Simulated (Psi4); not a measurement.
# AlGeNH4O (SMILES [NH2][GeH]1[O][AlH]1) at B3LYP/6-31G(d) (Cartesian functions)

What is the vertical ionisation energy of AlGeNH4O at B3LYP/6-31G* (Cartesian functions)? 

The results are computed with Psi4 1.11.

## Step 1: The molecule

AlGeNH4O: 8 atoms, total charge 0, spin state singlet. SMILES: `[NH2][GeH]1[O][AlH]1`. The shape is that of a PBE0-D4/def2-TZVP optimisation. This is one conformer, not always the lowest.

Bond lengths: N1–Ge2 1.822 Å, Ge2–O3 1.896 Å, Ge2–Al4 2.331 Å, O3–Al4 1.699 Å, N1–H5 1.009 Å, N1–H6 1.008 Å, Ge2–H7 1.543 Å, Al4–H8 1.577 Å. Some angles: N1–Ge2–O3 114.7°, N1–Ge2–Al4 126.9°, O3–Ge2–Al4 46.0°, Ge2–O3–Al4 80.7°, Ge2–Al4–O3 53.4°, N1–Ge2–H7 103.9°, O3–Ge2–H7 108.8°, Al4–Ge2–H7 128.4°, Ge2–N1–H5 116.8°, Ge2–N1–H6 117.5°.

## Step 2: A single-point energy at B3LYP/6-31G(d) (Cartesian functions)

input.inp

```
memory 2.2 GB

molecule geom {
  0 1
  N
  Ge 1 1.821938
  O 2 1.895724 1 114.68919
  Al 3 1.698618 2 80.66373 1 -118.38144
  H 1 1.009323 2 116.77169 3 -82.86284
  H 1 1.008043 5 110.6364 2 -138.03046
  H 2 1.542713 1 103.92794 6 170.9387
  H 4 1.577325 3 138.13807 2 178.90689
  symmetry c1
  no_reorient
  no_com
}

set globals {
  basis                6-31G*
  reference            rks
  puream               false
  e_convergence        1e-09
  d_convergence        1e-08
  scf_type             pk
  dft_radial_points    99
  dft_spherical_points 590
}

e, wfn = energy('b3lyp', return_wfn=True)
oeprop(wfn, 'MULLIKEN_CHARGES', 'WIBERG_LOWDIN_INDICES', 'MAYER_INDICES', title='B3LYP')
print_variables()
```

Run with:

```sh
psi4 -i input.inp -o input.out -n 1
```

input.out:

```text
[...]
  Running in c1 symmetry.
[...]
  Nuclear repulsion =  340.293310816257929
[...]
  Multiplicity = 1
[...]
  Nalpha       = 32
  Nbeta        = 32
[...]
    Number of basis functions: 92
[...]
   @RKS iter   1: -2449.75254877520138   -1.79667e+00   3.29579e-02 DIIS/ADIIS
[...]
   @RKS iter  14: -2451.60343009716007   -2.27374e-12   2.19725e-09 DIIS
[...]
    Orbital Energies [Eh]
    ---------------------
    Doubly Occupied:
       1A   -398.753047     2A    -56.063034     3A    -49.808522
       4A    -44.333965     5A    -44.332802     6A    -44.332443
       7A    -19.112390     8A    -14.318170     9A     -6.234646
      10A     -4.407261    11A     -4.404453    12A     -4.403591
      13A     -4.152844    14A     -2.709052    15A     -2.704856
      16A     -2.702567    17A     -1.212500    18A     -1.210743
      19A     -1.208317    20A     -1.206529    21A     -1.205496
      22A     -0.912596    23A     -0.836612    24A     -0.523979
      25A     -0.484612    26A     -0.410291    27A     -0.382858
      28A     -0.354145    29A     -0.334871    30A     -0.293977
      31A     -0.258126    32A     -0.219331
[...]
  @RKS Final Energy: -2451.60343009716007
   => Energetics <=
    Nuclear Repulsion Energy =            340.2933108162579288
    One-Electron Energy =               -4090.8302913029838237
    Two-Electron Energy =                1391.3633251693713646
    DFT Exchange-Correlation Energy =     -92.4297747798061096
    Empirical Dispersion Energy =           0.0000000000000000
    VV10 Nonlocal Energy =                  0.0000000000000000
    Total Energy =                      -2451.6034300971605262
[...]
 Multipole Moments:
 ------------------------------------------------------------------------------------
     Multipole            Electronic (a.u.)      Nuclear  (a.u.)        Total (a.u.)
 ------------------------------------------------------------------------------------
 L = 1.  Multiply by 2.5417464519 to convert [e a0] to [Debye]
 Dipole X            :          1.1918443           -1.7013434           -0.5094992
 Dipole Y            :          3.4528722           -3.3526845            0.1001877
 Dipole Z            :          1.8212546           -1.9337371           -0.1124825
 Magnitude           :                                                    0.5312996
[...]
  Mulliken Charges: (a.u.)
   Center  Symbol    Alpha    Beta     Spin     Total
       1     N     3.90075  3.90075  0.00000 -0.80149
       2    GE    15.83757 15.83757  0.00000  0.32486
       3     O     4.30442  4.30442  0.00000 -0.60884
       4    AL     6.26456  6.26456  0.00000  0.47088
       5     H     0.33572  0.33572  0.00000  0.32857
       6     H     0.33876  0.33876  0.00000  0.32248
       7     H     0.49338  0.49338  0.00000  0.01324
       8     H     0.52485  0.52485  0.00000 -0.04970
   Total alpha = 32.00000, Total beta = 32.00000, Total charge = -0.00000
[...]
```

Wall time 21 s (1 thread of Intel Xeon Platinum 8259CL at 2.50GHz (Skylake/Cascade Lake), shared host); peak memory 1.3 GiB.

## Step 3: The doublet cation, same level

run.py

```python
import numpy as np
from ase.calculators.psi4 import Psi4
from ase import Atoms

a = Atoms(['N', 'Ge', 'O', 'Al', 'H', 'H', 'H', 'H'], positions=[
    [-1.000700, 1.330400, 0.514400],
    [0.239100, 0.000100, 0.626900],
    [1.177500, -0.346000, -0.983500],
    [0.431500, -1.856900, -0.769100],
    [-0.662600, 2.276400, 0.611900],
    [-1.682100, 1.271200, -0.226100],
    [1.237900, 0.511900, 1.685400],
    [0.351700, -3.244100, -1.515600],
])
calc = Psi4(atoms=a, method='b3lyp', basis='6-31G*', memory='2200MB', num_threads=1, charge=1, multiplicity=2, label='calc', reference='uks')
calc.psi4.set_options({'puream': False, 'e_convergence': 1e-09, 'd_convergence': 1e-08, 'scf_type': 'pk', 'dft_radial_points': 99, 'dft_spherical_points': 590, 'maxiter': 100})
a.calc = calc

print(f'energy: {a.get_potential_energy():.6f} eV')
```

Run with:

```sh
python run.py
```

calc.dat:

```text
[...]
  Running in c1 symmetry.
[...]
  Nuclear repulsion =  340.293350251446270
[...]
  Multiplicity = 2
[...]
  Nalpha       = 32
  Nbeta        = 31
[...]
    Number of basis functions: 92
[...]
   @UKS iter   1: -2449.69463414642132   -1.73876e+00   3.20815e-02 DIIS/ADIIS
[...]
   @UKS iter  17: -2451.30271217072686   -5.00222e-12   7.87740e-09 DIIS
[...]
   @S^2 Observed:                7.563606044E-01
[...]
    Orbital Energies [Eh]
    ---------------------
    Alpha Occupied:
       1A   -398.993088     2A    -56.303832     3A    -50.048648
       4A    -44.574684     5A    -44.572706     6A    -44.572264
       7A    -19.382563     8A    -14.534824     9A     -6.474685
      10A     -4.648053    11A     -4.644711    12A     -4.642468
      13A     -4.392145    14A     -2.947602    15A     -2.945688
      16A     -2.941099    17A     -1.452506    18A     -1.450645
      19A     -1.448282    20A     -1.446642    21A     -1.445618
      22A     -1.178457    23A     -1.045937    24A     -0.756278
      25A     -0.688206    26A     -0.645993    27A     -0.615166
      28A     -0.584889    29A     -0.560501    30A     -0.532446
      31A     -0.483259    32A     -0.469492
[...]
  @UKS Final Energy: -2451.30271217072686
   => Energetics <=
    Nuclear Repulsion Energy =            340.2933502514462702
    One-Electron Energy =               -4075.8738969641599397
    Two-Electron Energy =                1376.4551261121146126
    DFT Exchange-Correlation Energy =     -92.1772915701275224
    Empirical Dispersion Energy =           0.0000000000000000
    VV10 Nonlocal Energy =                  0.0000000000000000
    Total Energy =                      -2451.3027121707268634
  UHF NO Occupations:
  HONO-2 :   30  A 1.9993920
  HONO-1 :   31  A 1.9979186
[...]
 Multipole Moments:
 ------------------------------------------------------------------------------------
     Multipole            Electronic (a.u.)      Nuclear  (a.u.)        Total (a.u.)
 ------------------------------------------------------------------------------------
 L = 1.  Multiply by 2.5417464519 to convert [e a0] to [Debye]
 Dipole X            :          1.1673374           -1.7206821           -0.5533447
 Dipole Y            :         -1.7077670            0.7239704           -0.9837966
 Dipole Z            :          3.4841282           -3.7933523           -0.3092241
 Magnitude           :                                                    1.1703272
[...]
```

The script printed:

```text
energy: -66703.344363 eV
```

Wall time 41 s (1 thread of Intel Xeon Platinum 8259CL at 2.50GHz (Skylake/Cascade Lake), shared host); peak memory 1.3 GiB.

## Step 4: Summary of results

Level: B3LYP/6-31G* (Cartesian functions).

| quantity | value |
| --- | --- |
| singlet AlGeNH4O: total energy | -2451.60343 Eh |
| singlet AlGeNH4O: dipole moment | 1.35 D |
| singlet AlGeNH4O: HOMO energy | -5.97 eV |
| singlet AlGeNH4O: LUMO energy | -1.37 eV |
| singlet AlGeNH4O: HOMO–LUMO gap | 4.60 eV |
| doublet cation: total energy | -2451.30271 Eh |
| doublet cation: HOMO energy (highest over α and β) | -12.44 eV |
| doublet cation: LUMO energy (lowest over α and β) | -10.40 eV |
| doublet cation: ⟨S²⟩ | 0.756 |
| vertical ionisation energy (to the doublet cation) | 8.183 eV |

What this shows: The vertical ionisation energy comes to 8.18 eV (189 kcal/mol). The negative HOMO energy of the first species, 5.97 eV, lies 2.21 eV below that difference. Mulliken charges (singlet AlGeNH4O) run from -0.80 on N1 to +0.47 on Al4; they depend strongly on the basis.
